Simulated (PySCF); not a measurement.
# C5H6BrN: the cost of one run

Programs: PySCF 2.14.0, with routines of our own; each step states its level. All values are computed. Atoms count from 0.

## 1. The starting structure

13 atoms, charge 0, multiplicity 1; geometry from: GFN2-xTB.

## 2. Magnetic properties: GIAO CAM-B3LYP/pcSseg-1

Job settings and geometry (Å):

```
{"job": {"kind": "mag", "xc": "CAM-B3LYP", "basis": "pcSseg-1", "isotopologues": 2}, "charge": 0, "multiplicity": 1}
C     -1.318211     0.839402     0.497176
C     -1.016574    -0.265703    -0.450753
Br    -2.497196    -0.730878    -1.580610
C      0.113955    -0.941671    -0.594321
C      1.355669    -0.693553     0.225771
C      1.862512     0.638214    -0.009756
N      2.243533     1.697652    -0.204078
H     -1.581800     1.740341    -0.057664
H     -2.171101     0.575474     1.123618
H     -0.463036     1.064586     1.128898
H      0.189365    -1.713739    -1.345199
H      1.147013    -0.797308     1.295931
H      2.131481    -1.412331    -0.046742
```

Level: GIAO CAM-B3LYP/pcSseg-1 magnetisability, rotational g tensor and spin-rotation constants, non-relativistic, gas phase.

Launch:

```bash
$ OMP_NUM_THREADS=1 python excited_run.py task.json out
```

This one command runs all jobs of the session in turn.

**Question.** How long does this first job take on 1 thread of Arm Neoverse V1, shared host, and how much memory does it need?

About 47 s, with a peak of 0.89 GiB.
